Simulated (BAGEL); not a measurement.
# Two attempts at Li2H2O2 ((LiOH)2 ring)

Wanted: a single-point energy of Li2H2O2 ((LiOH)2 ring), HF/jul-cc-pV(D+d)Z (density fitting with svp-jkfit).

The calculation is run with BAGEL 1.2.2.

5 further runs of the same task are left out: 3 that didn't finish, 2 set aside as unsound or not needed.

**1. The molecule**

The species is Li2H2O2 (6 atoms), meant as a singlet with charge 0. The shape comes from GFN2-xTB, which is rough for such elements, and wasn't checked as a minimum.

Bond lengths: Li1–O2 1.747 Å, O2–Li3 1.747 Å, Li1–O4 1.748 Å, Li3–O4 1.748 Å, O2–H5 0.955 Å, O4–H6 0.955 Å. Angles: Li1–O2–Li3 79.6°, O2–Li1–O4 100.4°, O2–Li3–O4 100.4°, Li1–O4–Li3 79.6°, Li1–O2–H5 140.2°, Li3–O2–H5 140.2°, Li1–O4–H6 140.3°, Li3–O4–H6 140.2°.

**2. First attempt**

Contents of input.json:

```json
{ "bagel": [

{
  "title": "molecule",
  "basis": "jul-cc-pv_d+d_z.json",
  "df_basis": "svp-jkfit",
  "angstrom": true,
  "geometry": [
    { "atom": "Li", "xyz": [       0.807460,      -0.194960,       0.749300 ] },
    { "atom": "O", "xyz": [      -0.356790,       1.105830,       0.672450 ] },
    { "atom": "Li", "xyz": [      -0.805350,       0.196950,      -0.750290 ] },
    { "atom": "O", "xyz": [       0.357390,      -1.105580,      -0.672660 ] },
    { "atom": "H", "xyz": [      -0.608920,       1.893940,       1.149240 ] },
    { "atom": "H", "xyz": [       0.606200,      -1.896180,      -1.148040 ] }
  ]
},

{
  "title": "hf",
  "maxiter": 2
},

{
  "title": "print",
  "file": "orbitals.molden",
  "orbitals": true
}

]}
```

The basis set jul-cc-pV(D+d)Z is read from a file made from the Basis Set Exchange's data (not shown).

The run is started by

```bash
$ BAGEL_NUM_THREADS=1 BAGEL input.json > input.out
```

Standard output:

```text
* using 1 threads per process

  ===============================================================
  ===============================================================

  *** Geometry ***

  { "atom" : "Li", "xyz" : [      1.525878,     -0.368421,      1.415972 ] },
  { "atom" : "O", "xyz" : [     -0.674235,      2.089716,      1.270746 ] },
  { "atom" : "Li", "xyz" : [     -1.521891,      0.372182,     -1.417843 ] },
  { "atom" : "O", "xyz" : [      0.675369,     -2.089243,     -1.271143 ] },
  { "atom" : "H", "xyz" : [     -1.150692,      3.579028,      2.171749 ] },
  { "atom" : "H", "xyz" : [      1.145552,     -3.583261,     -2.169481 ] },

  Number of auxiliary basis functions:      292

  Since a DF basis is specified, we compute 2- and 3-index integrals:
    o Being stored without compression. Storage requirement is 0.024 GB

  Number of basis functions:      102
  Number of electrons      :       24

    * METHOD: MOLECULE                             0.10

  *** RHF ***

  === Nuclear Repulsion ===
    57.6045435200

      * DIIS with orbital gradients will be used.

  === RHF iteration (jul-cc-pv_d+d_z.json) ===
      0       -165.58087946          0.03100988           0.03
      1       -165.73226643          0.02716889           0.03
    * Max iteration reached in SCF.

    * Permanent dipole moment:
           (   -0.000671,    -0.001805,     0.000002) a.u.

    * METHOD: HF                                   0.14

    * METHOD: PRINT                                0.02

  ===============================================================
```

It took 0.42 s on 1 thread of Arm Neoverse V2, shared host.

**3. Reading the log**

The iterations ended before the threshold was met.

The fault: the iteration cap is too low for convergence. To mend it: iteration cap at its default in place of 2.

**4. The mended input**

Contents of job.json:

```json
{ "bagel": [

{
  "title": "molecule",
  "basis": "jul-cc-pv_d+d_z.json",
  "df_basis": "svp-jkfit",
  "angstrom": true,
  "geometry": [
    { "atom": "Li", "xyz": [       0.807460,      -0.194960,       0.749300 ] },
    { "atom": "O", "xyz": [      -0.356790,       1.105830,       0.672450 ] },
    { "atom": "Li", "xyz": [      -0.805350,       0.196950,      -0.750290 ] },
    { "atom": "O", "xyz": [       0.357390,      -1.105580,      -0.672660 ] },
    { "atom": "H", "xyz": [      -0.608920,       1.893940,       1.149240 ] },
    { "atom": "H", "xyz": [       0.606200,      -1.896180,      -1.148040 ] }
  ]
},

{
  "title": "hf"
},

{
  "title": "print",
  "file": "orbitals.molden",
  "orbitals": true
}

]}
```

The basis set jul-cc-pV(D+d)Z is read from a file made from the Basis Set Exchange's data (not shown).

The run is started by

```bash
$ BAGEL_NUM_THREADS=1 BAGEL job.json > job.out
```

Standard output:

```text
* using 1 threads per process

  ===============================================================
  ===============================================================

  *** Geometry ***

  { "atom" : "Li", "xyz" : [      1.525878,     -0.368421,      1.415972 ] },
  { "atom" : "O", "xyz" : [     -0.674235,      2.089716,      1.270746 ] },
  { "atom" : "Li", "xyz" : [     -1.521891,      0.372182,     -1.417843 ] },
  { "atom" : "O", "xyz" : [      0.675369,     -2.089243,     -1.271143 ] },
  { "atom" : "H", "xyz" : [     -1.150692,      3.579028,      2.171749 ] },
  { "atom" : "H", "xyz" : [      1.145552,     -3.583261,     -2.169481 ] },

  Number of auxiliary basis functions:      292

  Since a DF basis is specified, we compute 2- and 3-index integrals:
    o Being stored without compression. Storage requirement is 0.024 GB

  Number of basis functions:      102
  Number of electrons      :       24

    * METHOD: MOLECULE                             0.10

  *** RHF ***

  === Nuclear Repulsion ===
    57.6045435200

      * DIIS with orbital gradients will be used.

  === RHF iteration (jul-cc-pv_d+d_z.json) ===
      0       -165.58087946          0.03100988           0.03
      1       -165.73226643          0.02716889           0.03
      2       -165.96708218          0.00108520           0.03
      3       -165.96768541          0.00021004           0.03
      4       -165.96771017          0.00003471           0.03
      5       -165.96771121          0.00001188           0.03
      6       -165.96771136          0.00000352           0.03
      7       -165.96771137          0.00000167           0.03
      8       -165.96771137          0.00000039           0.03
      9       -165.96771137          0.00000012           0.03
     10       -165.96771137          0.00000005           0.03
     11       -165.96771137          0.00000001           0.03
     12       -165.96771137          0.00000000           0.03
    * SCF iteration converged.

    * Permanent dipole moment:
           (    0.000195,    -0.001107,    -0.000167) a.u.

    * METHOD: HF                                   0.45

    * METHOD: PRINT                                0.02

  ===============================================================
```

It took 0.74 s on 1 thread of Arm Neoverse V2, shared host.

**5. Outcome**

At HF/jul-cc-pV(D+d)Z (density fitting with svp-jkfit):

```
     quantity          value
 total energy  -165.96771 Eh
dipole moment         0.00 D
  HOMO energy      -10.82 eV
  LUMO energy        0.24 eV
HOMO–LUMO gap       11.06 eV
```
